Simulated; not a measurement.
**SrCa2: candidate structures**

Which of 2 starting structures gives the lowest energy for SrCa2? Each is relaxed alike.

Method: DFT PBE, scalar-relativistic, plane waves, PAW.

1 further run of the same task is left out (it didn't finish).

## 1. The system as given

It takes space group P6_3/mmc (No. 194, hexagonal). The conventional cell has a = 5.104 Å, b = 5.104 Å, c = 8.206 Å, α = 90.00°, β = 90.00°, γ = 120.00°. Sr (site symmetry -6m2) has 12 Ca at 3.37 to 3.84 Å as nearest neighbours. Ca (site symmetry 3m) is surrounded by 4 Ca at 3.06 to 3.28 Å and 3 Sr at 3.37 Å.

As a file:

```cif
data_structure
_symmetry_space_group_name_H-M 'P6_3/mmc'
_symmetry_Int_Tables_number 194
_cell_length_a 5.1042
_cell_length_b 5.1042
_cell_length_c 8.2057
_cell_angle_alpha 90.000
_cell_angle_beta 90.000
_cell_angle_gamma 120.000
_cell_volume 185.14
loop_
_atom_site_label
_atom_site_type_symbol
_atom_site_symmetry_multiplicity
_atom_site_Wyckoff_symbol
_atom_site_fract_x
_atom_site_fract_y
_atom_site_fract_z
_atom_site_occupancy
Sr1 Sr 2 b 0.00000 0.00000 0.25000 1
Ca1 Ca 4 f 0.33333 0.66667 0.45000 1
```

This is candidate A: MgGa2 type (P6_3/mmc, No. 194).

## 2. Quick check of gap, pressure and forces (candidate A)

Contents of input.yaml:

```yaml
crystal:
  lattice:
    - [5.1042058926, 0.0, 0.0]
    - [-2.5521029464, 4.4203719692, 0.0]
    - [0.0, 0.0, 8.2057470881]
  atoms:
    - { symbol: Sr, position: [0.0, 0.0, 0.25] }
    - { symbol: Sr, position: [0.0, 0.0, 0.75] }
    - { symbol: Ca, position: [0.3333333333, 0.6666666667, 0.45] }
    - { symbol: Ca, position: [0.6666666667, 0.3333333333, 0.95] }
    - { symbol: Ca, position: [0.3333333333, 0.6666666667, 0.05] }
    - { symbol: Ca, position: [0.6666666667, 0.3333333333, 0.55] }
basis:
  ecutwfc: 420
kpoints:
  mp_grid: { grid: [6, 6, 2] }
hamiltonian:
  xc: pbe
scf:
  occupations: { method: gaussian, width: 0.1 }
  lower_state_search: "off"
output:
  forces: true
  stress: true
  eigenvalues: true
```

On the command line:

```console
dft run input.yaml --threads 1 --pin off --max-ram 2560MiB --backend cpu --events-out ev --progress --plain --runs-dir out
```

Standard output, shortened:

```text
Warning: RAYON_NUM_THREADS=1 ignored (pool sized by the plan → 1); use --threads N
[...]
Pseudopotentials: kind: paw
Pseudopotential: Sr, paw, valence charge 10, recommended cutoff 420 eV (normal), Sr.paw
Pseudopotential: Ca, paw, valence charge 10, recommended cutoff 420 eV (normal), Ca.paw
Functional definition: PBE
[...]
Crystal: 6 atoms, lattice volume = 185.142 Å³
Basis set: ecut = 420 eV, 3633 PW (Γ), exchange–correlation on 72×72×120 points (8 copies of the dense FFT grid, shifted against one another)
Bands: 36, of which v1, the nominal top of the filled ones, is band 30 counted from 1 (29 counted from 0)
Symmetry: 24 space group operations
Space group: P63/mmc (ITA 194), of the structure as read, at distance tolerance 5.7e-5 Å
[...]
SCF converged after 7 iterations
Free energy (F): -14351.008003 eV
[...]
E sigma→0 (E₀):  -14350.966761 eV
Entropy (-TS):   -0.082484 eV (-13.747 meV/atom)
Fermi energy:    8.358126 eV
[...]
--- Forces (eV/Å), atoms counted from 1 ---
  atom   1  Sr    -0.00000000    -0.00000000     0.00000000
  atom   2  Sr     0.00000000     0.00000000    -0.00000000
  atom   3  Ca     0.00000000     0.00000000     0.70438864
  atom   4  Ca    -0.00000000    -0.00000000     0.70438864
  atom   5  Ca     0.00000000     0.00000000    -0.70438864
  atom   6  Ca    -0.00000000    -0.00000000    -0.70438864
[...]
--- Stress (GPa, compression-positive) ---
       13.799268       0.000000      -0.000000
        0.000000      13.799268      -0.000000
       -0.000000      -0.000000       9.977969
  P = ⅓ Tr σ = 12.5255 GPa (125.255 kbar)
--- Band table (eV; the first three rows and the last of 14) ---
[...]
```

Wall time 8.5 s (1 thread of Arm Neoverse N1, shared host); peak memory 0.4 GiB.

The probe gives pressure 12.5 GPa, largest force 0.70 eV/Å, gap on this mesh none (metal). Stress or forces are large, so a loose relaxation on a coarse mesh comes first.

## 3. A loose first relaxation (candidate A)

Changes to input.yaml since step 2:

```diff
@@ -25 +25,6 @@
   eigenvalues: true
+relax:
+  adjacent_minimum: "off"
+  f_tol: 0.04
+  max_steps: 70
+  cell: { stress_tol: 0.4 }
```

On the command line:

```console
dft run input.yaml --threads 1 --pin off --max-ram 2560MiB --backend cpu --events-out ev --progress --plain --runs-dir out
```

Standard output:

```text
Warning: RAYON_NUM_THREADS=1 ignored (pool sized by the plan → 1); use --threads N
Engine: dft, aarch64-unknown-linux-gnu
[... 4 set-up lines as earlier in the session ...]
  parameter kappa = 0.804
  parameter beta = 0.06672455060314922
  exchange = pbe_x(kappa = kappa, mu = beta*pi^2/3)
  correlation = pbe_c(beta = beta)
Crystal: 6 atoms, lattice volume = 185.142 Å³
Basis set: ecut = 420 eV, 3633 PW (Γ), exchange–correlation on 72×72×120 points (8 copies of the dense FFT grid, shifted against one another)
Bands: 36, of which v1, the nominal top of the filled ones, is band 30 counted from 1 (29 counted from 0)
[... 2 set-up lines as earlier in the session ...]
k-points: 14 of 72
Non-local potential: Sr, projectors of the file, l = 0: 3, l = 1: 2, l = 2: 2
Non-local potential: Ca, projectors of the file, l = 0: 3, l = 1: 2, l = 2: 2
PAW form: soft (Blöchl's): semilocal exchange-correlation on the pseudo side does not see the compensation charge
PAW one-centre angular grid: Sr, 110 points (default); XC on 64 Gauss nodes
PAW one-centre angular grid: Ca, 110 points (default); XC on 64 Gauss nodes
Initial density: superposition of atomic densities (neutral atoms: chi_scale 0, normalization atom), corrected by the library's trained network
Initial wavefunctions: pseudopotential atomic-orbital guess
Functional: x = pbe(κ = 0.804, μ = 0.2195149727645171), c = pbe(β = 0.06672455060314922)
SCF iter   1: F=—  HF=-14351.003009 eV  |F-HF|=—  |Δ(HF+E_count)|=         —  Δρ=2.16e-3  dr2=1.31e-2  ethr=1.77e-3  ⟨swp⟩=9.5  Hψ=2461  notcnv=0
preconditioner: auto → Kerker (q_TF=auto, 2.261 Å⁻¹)  [metal: Δε(μ)=0.027 eV  Ē_g=1.921 eV  σ=0.100 eV  W_gap=0.15  n_scr=34 (ndim 8)  ℏωp=9.5 eV  f_vac=0.000  D(μ)=16.56/eV (n_scr^D=196)]
SCF iter   2: F=—  HF=-14351.008460 eV  |F-HF|=—  |Δ(HF+E_count)|=   5.45e-3  Δρ=1.31e-3  dr2=6.13e-3  ethr=2.19e-5  ⟨swp⟩=3.4  Hψ=1022  notcnv=0
SCF iter   3: F=—  HF=-14351.008177 eV  |F-HF|=—  |Δ(HF+E_count)|=   2.84e-4  Δρ=2.98e-4  dr2=2.55e-4  ethr=1.02e-5  ⟨swp⟩=2.5  Hψ=794  notcnv=0
SCF iter   4: F=—  HF=-14351.008128 eV  |F-HF|=—  |Δ(HF+E_count)|=   4.85e-5  Δρ=1.02e-4  dr2=3.29e-5  ethr=4.25e-7  ⟨swp⟩=2.4  Hψ=904  notcnv=0
SCF iter   5: F=—  HF=-14351.008003 eV  |F-HF|=—  |Δ(HF+E_count)|=   1.25e-4  Δρ=3.02e-5  dr2=2.20e-6  ethr=5.48e-8  ⟨swp⟩=2.9  Hψ=852  notcnv=0
SCF iter   6: F=—  HF=-14351.008003 eV  |F-HF|=—  |Δ(HF+E_count)|=   1.18e-7  Δρ=6.60e-6  dr2=1.19e-7  ethr=3.66e-9  ⟨swp⟩=3.0  Hψ=978  notcnv=0
SCF iter   7: F=-14351.008003 eV  HF=-14351.008003 eV  |F-HF|=9.82e-11  |Δ(HF+E_count)|=  2.11e-10  Δρ=1.33e-6  dr2=4.18e-9  ethr=1.67e-10  ⟨swp⟩=8.4  Hψ=2143  notcnv=0
SCF 1 converged in 7 iterations: F = -14351.008003 eV  dr2 = 4.18e-9
relax step   1: F+E_penalty+E_count = -14351.00800288 eV  Δ(F+E_penalty+E_count) = +0.000e0 eV  max|allowed force component| = 7.044e-1 eV/Å  Δτ_max = 0.0000 Å  P = +12.526 GPa  Ω = 185.142 Å³  (7 SCF iters, dr2 threshold 1.00e-7 eV, accepted)
Crystal: 6 atoms, lattice volume = 210.160 Å³
Basis set: ecut = 420 eV, 4115 PW (Γ), exchange–correlation on 72×72×120 points (8 copies of the dense FFT grid, shifted against one another)
Initial density: handed on by an earlier stage of this run
Initial wavefunctions: those handed on with the density
iter 1 solved again at ethr=2.61e-5 eV; its pass at ethr=3.10e-3 eV (dr2=1.56e-2 eV) is discarded
SCF iter   1: F=—  HF=-14352.815893 eV  |F-HF|=—  |Δ(HF+E_count)|=         —  Δρ=3.35e-3  dr2=1.73e-2  ethr=2.61e-5  ⟨swp⟩=2.9  Hψ=3227  notcnv=0
preconditioner: auto → Kerker (q_TF=auto, 2.214 Å⁻¹)  [metal: Δε(μ)=0.020 eV  Ē_g=1.893 eV  σ=0.100 eV  W_gap=0.11  n_scr=34 (ndim 8)  ℏωp=8.9 eV  f_vac=0.000  D(μ)=12.45/eV (n_scr^D=134)]
SCF iter   2: F=—  HF=-14352.816663 eV  |F-HF|=—  |Δ(HF+E_count)|=   7.70e-4  Δρ=1.96e-3  dr2=5.65e-3  ethr=2.61e-5  ⟨swp⟩=1.6  Hψ=520  notcnv=0
SCF iter   3: F=—  HF=-14352.818024 eV  |F-HF|=—  |Δ(HF+E_count)|=   1.36e-3  Δρ=2.87e-4  dr2=1.77e-4  ethr=9.42e-6  ⟨swp⟩=2.0  Hψ=676  notcnv=0
SCF iter   4: F=—  HF=-14352.817944 eV  |F-HF|=—  |Δ(HF+E_count)|=   8.01e-5  Δρ=8.87e-5  dr2=1.91e-5  ethr=2.94e-7  ⟨swp⟩=2.1  Hψ=886  notcnv=0
SCF iter   5: F=—  HF=-14352.817942 eV  |F-HF|=—  |Δ(HF+E_count)|=   1.55e-6  Δρ=2.72e-5  dr2=2.75e-6  ethr=3.18e-8  ⟨swp⟩=2.0  Hψ=826  notcnv=0
SCF iter   6: F=-14352.817942 eV  HF=-14352.817942 eV  |F-HF|=7.16e-8  |Δ(HF+E_count)|=   3.52e-7  Δρ=7.64e-6  dr2=1.71e-7  ethr=1.00e-9  ⟨swp⟩=8.2  Hψ=2361  notcnv=0
SCF 2 converged in 6 iterations: F = -14352.817942 eV  dr2 = 1.71e-7
relax step   2: F+E_penalty+E_count = -14352.81794154 eV  Δ(F+E_penalty+E_count) = -1.810e0 eV  max|allowed force component| = 4.469e-1 eV/Å  Δτ_max = 0.0670 Å  P = +8.103 GPa  Ω = 210.160 Å³  energy of the carried Pulay correction = -8.154e-4 eV  (6 SCF iters, dr2 threshold 6.00e-7 eV, accepted)
Crystal: 6 atoms, lattice volume = 234.030 Å³
Basis set: ecut = 420 eV, 4589 PW (Γ), exchange–correlation on 72×72×120 points (8 copies of the dense FFT grid, shifted against one another)
iter 1 solved again at ethr=1.39e-5 eV; its pass at ethr=3.10e-3 eV (dr2=8.37e-3 eV) is discarded
SCF iter   1: F=—  HF=-14353.972377 eV  |F-HF|=—  |Δ(HF+E_count)|=         —  Δρ=2.04e-3  dr2=8.28e-3  ethr=1.39e-5  ⟨swp⟩=2.5  Hψ=3278  notcnv=0
preconditioner: auto → Kerker (q_TF=auto, 2.175 Å⁻¹)  [metal: Δε(μ)=0.022 eV  Ē_g=1.868 eV  σ=0.100 eV  W_gap=0.13  n_scr=34 (ndim 8)  ℏωp=8.4 eV  f_vac=0.000  D(μ)=9.11/eV (n_scr^D=72)]
SCF iter   2: F=—  HF=-14353.973323 eV  |F-HF|=—  |Δ(HF+E_count)|=   9.46e-4  Δρ=1.28e-3  dr2=3.39e-3  ethr=1.38e-5  ⟨swp⟩=1.1  Hψ=507  notcnv=0
SCF iter   3: F=—  HF=-14353.974365 eV  |F-HF|=—  |Δ(HF+E_count)|=   1.04e-3  Δρ=2.39e-4  dr2=2.04e-4  ethr=5.65e-6  ⟨swp⟩=3.0  Hψ=948  notcnv=0
SCF iter   4: F=—  HF=-14353.974232 eV  |F-HF|=—  |Δ(HF+E_count)|=   1.33e-4  Δρ=8.44e-5  dr2=2.99e-5  ethr=3.39e-7  ⟨swp⟩=2.0  Hψ=697  notcnv=0
SCF iter   5: F=—  HF=-14353.974226 eV  |F-HF|=—  |Δ(HF+E_count)|=   5.10e-6  Δρ=2.37e-5  dr2=2.77e-6  ethr=4.98e-8  ⟨swp⟩=2.3  Hψ=797  notcnv=0
SCF iter   6: F=-14353.974226 eV  HF=-14353.974226 eV  |F-HF|=3.33e-8  |Δ(HF+E_count)|=   4.70e-7  Δρ=6.13e-6  dr2=1.16e-7  ethr=1.00e-9  ⟨swp⟩=7.9  Hψ=2401  notcnv=0
SCF 3 converged in 6 iterations: F = -14353.974226 eV  dr2 = 1.16e-7
relax step   3: F+E_penalty+E_count = -14353.97422598 eV  Δ(F+E_penalty+E_count) = -1.156e0 eV  max|allowed force component| = 3.259e-1 eV/Å  Δτ_max = 0.0564 Å  P = +4.774 GPa  Ω = 234.030 Å³  energy of the carried Pulay correction = -1.503e-3 eV  (6 SCF iters, dr2 threshold 6.00e-7 eV, accepted)
[... 11 lines left out ...]
relax step   4: F+E_penalty+E_count = -14354.74369153 eV  Δ(F+E_penalty+E_count) = -7.695e-1 eV  max|allowed force component| = 2.562e-1 eV/Å  Δτ_max = 0.0707 Å  P = +2.440 GPa  Ω = 255.527 Å³  energy of the carried Pulay correction = -2.060e-3 eV  (6 SCF iters, dr2 threshold 6.00e-7 eV, accepted)
[... 11 lines left out ...]
relax step   5: F+E_penalty+E_count = -14355.24480627 eV  Δ(F+E_penalty+E_count) = -5.011e-1 eV  max|allowed force component| = 1.756e-1 eV/Å  Δτ_max = 0.0963 Å  P = +0.805 GPa  Ω = 271.761 Å³  energy of the carried Pulay correction = -2.447e-3 eV  (6 SCF iters, dr2 threshold 6.00e-7 eV, accepted)
[... 11 lines left out ...]
relax step   6: F+E_penalty+E_count = -14355.45337624 eV  Δ(F+E_penalty+E_count) = -2.086e-1 eV  max|allowed force component| = 4.339e-2 eV/Å  Δτ_max = 0.1392 Å  P = -0.291 GPa  Ω = 280.636 Å³  energy of the carried Pulay correction = -2.647e-3 eV  (6 SCF iters, dr2 threshold 6.00e-7 eV, accepted)
[... 10 lines left out ...]
relax step   7: F+E_penalty+E_count = -14355.45821980 eV  Δ(F+E_penalty+E_count) = -4.844e-3 eV  max|allowed force component| = 6.909e-3 eV/Å  Δτ_max = 0.0224 Å  P = -0.156 GPa  Ω = 278.508 Å³  energy of the carried Pulay correction = -2.600e-3 eV  (5 SCF iters, dr2 threshold 1.18e-7 eV, accepted)
[... 11 lines left out ...]
relax step   8: F+E_penalty+E_count = -14355.55772303 eV  Δ(F+E_penalty+E_count) = -9.950e-2 eV  max|allowed force component| = 6.909e-3 eV/Å  Δτ_max = 0.0000 Å  P = +0.373 GPa  Ω = 278.508 Å³  stress off target by 6.22e-1 GPa  SCF on the basis re-selected at this cell (its energy is not comparable with the rows above)  (6 SCF iters)
[... 11 lines left out ...]
relax step   9: F+E_penalty+E_count = -14355.57492933 eV  Δ(F+E_penalty+E_count) = -1.721e-2 eV  max|allowed force component| = 2.750e-4 eV/Å  Δτ_max = 0.0031 Å  P = -0.101 GPa  Ω = 287.108 Å³  energy of the carried Pulay correction = -2.582e-4 eV  (5 SCF iters, dr2 threshold 6.00e-7 eV, accepted)
iter 1 solved again at ethr=4.62e-7 eV; its pass at ethr=3.10e-3 eV (dr2=2.77e-4 eV) is discarded
SCF iter   1: F=—  HF=-14355.575278 eV  |F-HF|=—  |Δ(HF+E_count)|=         —  Δρ=2.73e-5  dr2=2.89e-7  ethr=4.62e-7  ⟨swp⟩=5.2  Hψ=4081  notcnv=0
eigensolver tolerance schedule: the retry pair's looser diagonalisation over-reported the residual by 956.08 of it (diagonalisation noise at 0.17 of the residual, at the tolerance the schedule requests for it); recorded, not acted on — ethr = c·dr2/N_el stays at c = 1.0e-1
preconditioner: auto → Kerker (q_TF=auto, 2.102 Å⁻¹)  [metal: Δε(μ)=0.006 eV  Ē_g=1.841 eV  σ=0.100 eV  W_gap=0.03  n_scr=52 (ndim 8)  ℏωp=7.6 eV  f_vac=0.000  D(μ)=11.43/eV (n_scr^D=96)]
SCF iter   2: F=—  HF=-14355.575188 eV  |F-HF|=—  |Δ(HF+E_count)|=   8.97e-5  Δρ=1.44e-5  dr2=8.80e-8  ethr=4.82e-10  ⟨swp⟩=3.2  Hψ=1240  notcnv=0
SCF iter   3: F=-14355.575188 eV  HF=-14355.575188 eV  |F-HF|=3.71e-10  |Δ(HF+E_count)|=   2.54e-7  Δρ=1.10e-6  dr2=3.08e-9  ethr=6.40e-12  ⟨swp⟩=4.6  Hψ=2418  notcnv=0
SCF 10 converged in 3 iterations: F = -14355.575188 eV  dr2 = 3.08e-9
relax step  10: F+E_penalty+E_count = -14355.57518807 eV  Δ(F+E_penalty+E_count) = -2.587e-4 eV  max|allowed force component| = 2.779e-4 eV/Å  Δτ_max = 0.0000 Å  P = -0.102 GPa  Ω = 287.108 Å³  stress off target by 1.71e-1 GPa  SCF on the basis re-selected at this cell (its energy is not comparable with the rows above)  (3 SCF iters)
basis re-selected at this cell: Δ(F+E_penalty+E_count) = -2.587e-4 eV, ΔP = -0.000 GPa vs the last step (what re-selecting the basis moved, of the pressure what is left beyond the Pulay correction that the steps carried, after the strain that the cell walked since its last selection, with what the two solves' SCF thresholds leave and, on support functions, any second-order correction that the steps lacked; it is no measure of the basis error at this ecutwfc). This SCF's stress stands 1.71e-1 GPa from its target on what of the cell is left free (relax.cell.stress_tol is 4.00e-1 GPa) and its largest allowed force component is 2.78e-4 eV/Å (relax.f_tol is 4.00e-2 eV/Å): within both
SCF converged after 3 iterations
Free energy (F): -14355.575188 eV
Harris-Foulkes:  -14355.575188 eV  (|F-HF|=3.71e-10)
Internal energy: -14355.518046 eV  (E = F + TS)
E sigma→0 (E₀):  -14355.546617 eV
Entropy (-TS):   -0.057142 eV (-9.524 meV/atom)
Fermi energy:    4.824208 eV
--- Per-component energies (eV) ---
  E_band       = -990.578884
  E_kinetic    = 1583.435984
  E_local      = -5021.536588  (includes V_loc(G=0)·N_el)
  E_nonlocal   = 660.001047
  E_hartree    = 1560.893535
  E_xc         = -885.323014
  E_vxc        = -995.072059  (∫ρ·V_xc dr)
  E_paw        = -8822.271362  (= ΣΔE_a)
  E_vpaw       = -339.192340  (= ΣTr[D̂ρ^β])
  E_aug_tail   = -0.000027  (compensation charges beyond the density's cutoff)
  E_ewald      = -3430.717620
  E_smearing   = -0.057142  (= −TS)
  E_closure    = 0.000000  (closes the sum)
  Σ components = -14355.575188   (vs F -14355.575188, Δ=0.00e0)
--- Forces (eV/Å), atoms counted from 1 ---
  atom   1  Sr     0.00000000    -0.00000000     0.00000000
  atom   2  Sr    -0.00000000     0.00000000    -0.00000000
  atom   3  Ca     0.00000000    -0.00000000    -0.00027793
  atom   4  Ca    -0.00000000     0.00000000    -0.00027793
  atom   5  Ca     0.00000000    -0.00000000     0.00027793
  atom   6  Ca    -0.00000000     0.00000000     0.00027793
  max |Σ_I F_I| component: 1.04e-17 eV/Å
--- Stress (GPa, compression-positive) ---
       -0.066583      -0.000000       0.000000
       -0.000000      -0.066583       0.000000
        0.000000       0.000000      -0.171427
  P = ⅓ Tr σ = -0.1015 GPa (-1.015 kbar)
--- Band table (eV; the first three rows and the last of 14) ---
  k-point 0: bands = ["-37.5317", "-37.5282", "-37.5192", "-37.5158", "-31.5326", "-31.5205", "-18.5461", "-18.5461", "-18.5397", "-18.5397", "-18.5349", "-18.5156", "-18.4755", "-18.4691", "-18.4691", "-18.4640", "-18.4640", "-18.4601", "-13.6500", "-13.5160", "-13.5160", "-13.4933", "-13.4933", "-13.4420", "0.9528", "3.2837", "3.5696", "4.8313", "4.8313", "4.8702", "5.0074", "5.0074", "5.0485", "5.0485", "5.1407", "5.1407"]
  k-point 1: bands = ["-37.5299", "-37.5299", "-37.5175", "-37.5175", "-31.5266", "-31.5266", "-18.5429", "-18.5429", "-18.5429", "-18.5429", "-18.5053", "-18.5053", "-18.4879", "-18.4879", "-18.4666", "-18.4666", "-18.4666", "-18.4666", "-13.5474", "-13.5474", "-13.5047", "-13.5047", "-13.5047", "-13.5047", "1.6419", "1.6419", "4.9388", "4.9388", "4.9388", "4.9388", "5.0681", "5.0681", "5.0810", "5.0810", "5.0810", "5.0810"]
  k-point 2: bands = ["-37.5309", "-37.5275", "-37.5199", "-37.5165", "-31.5326", "-31.5205", "-18.5477", "-18.5423", "-18.5413", "-18.5360", "-18.5338", "-18.5167", "-18.4746", "-18.4729", "-18.4679", "-18.4675", "-18.4625", "-18.4610", "-13.6498", "-13.5164", "-13.5160", "-13.4934", "-13.4934", "-13.4420", "1.1133", "3.3710", "3.6657", "4.1576", "4.4703", "4.8259", "4.9983", "5.0122", "5.0588", "5.0706", "5.2717", "5.4348"]
  k-point 13: bands = ["-37.5237", "-37.5237", "-37.5237", "-37.5237", "-31.5265", "-31.5265", "-18.5519", "-18.5519", "-18.5051", "-18.5051", "-18.5051", "-18.5051", "-18.4966", "-18.4966", "-18.4966", "-18.4966", "-18.4576", "-18.4576", "-13.5471", "-13.5471", "-13.5054", "-13.5054", "-13.5054", "-13.5054", "3.2014", "3.2014", "3.2015", "3.2015", "3.3657", "3.3657", "5.4600", "5.4600", "5.7966", "5.7966", "5.7967", "5.7967"]
--- Relaxed structure (8 steps of the walk, 8 accepted, 2 SCFs on fresh bases) ---
  F+E_penalty+E_count = -14355.57518807 eV   max|allowed force component| = 2.779e-4 eV/Å   (the final SCF, on the basis selected at the relaxed cell)
  cell:  # Å, volume = 287.1077 Å³
    - [6.455234027272561, 7.301687352599578e-11, -2.502425581716849e-28]
    - [-3.2276170136995157, 5.590396654955259, -1.9159531237037913e-17]
    - [1.756126985238509e-33, -3.556675066154459e-17, 7.9559153801181175]
  atoms:
    - { symbol: Sr, position: [4.81482486096809e-34, 3.851859888774472e-34, 0.25000000000000006] }
    - { symbol: Sr, position: [0.0, 1.5407439555097887e-33, 0.7500000000000002] }
    - { symbol: Ca, position: [0.3333333333333334, 0.6666666666666667, 0.5000139808025594] }
    - { symbol: Ca, position: [0.6666666666666669, 0.3333333333333333, 1.0000139808025592] }
    - { symbol: Ca, position: [0.3333333333333334, 0.6666666666666667, -1.3980802559249108e-5] }
    - { symbol: Ca, position: [0.6666666666666669, 0.3333333333333333, 0.499986019197441] }
```

It took 1.7 min on 1 thread of Arm Neoverse N1, shared host; peak memory 0.49 GiB.

The steps of the relaxation:

```
step  E - E(step 1) (eV/cell)  largest force component (eV/Å)  pressure (GPa)  volume (Å³)
   1                   0.0000                          0.7044           12.53       185.14
   2                  -1.8099                          0.4469            8.10       210.16
   3                  -2.9662                          0.3259            4.77       234.03
   4                  -3.7357                          0.2562            2.44       255.53
   5                  -4.2368                          0.1756            0.80       271.76
   6                  -4.4454                          0.0434           -0.29       280.64
   7                  -4.4502                          0.0069           -0.16       278.51
   8                  -4.5497                          0.0069            0.37       278.51
   9                  -4.5669                          0.0003           -0.10       287.11
  10                  -4.5672                          0.0003           -0.10       287.11
```

Step 1 is the start. Steps 8, 10 each repeat the geometry before them on a plane-wave basis chosen anew, so the energy can jump there without any move.

|  | before | after | change |
| --- | --- | --- | --- |
| a (Å) | 5.104 | 6.455 | +26.5 % |
| b (Å) | 5.104 | 6.455 | +26.5 % |
| c (Å) | 8.206 | 7.956 | -3.0 % |
| volume (Å³/atom) | 30.86 | 47.85 | +55.1 % |
| shortest distance (Å) | 3.059 | 3.727 | +21.8 % |
| space group (0.01 Å) | P6_3/mmc | P6/mmm | changed |

[end of part 1 of 3]
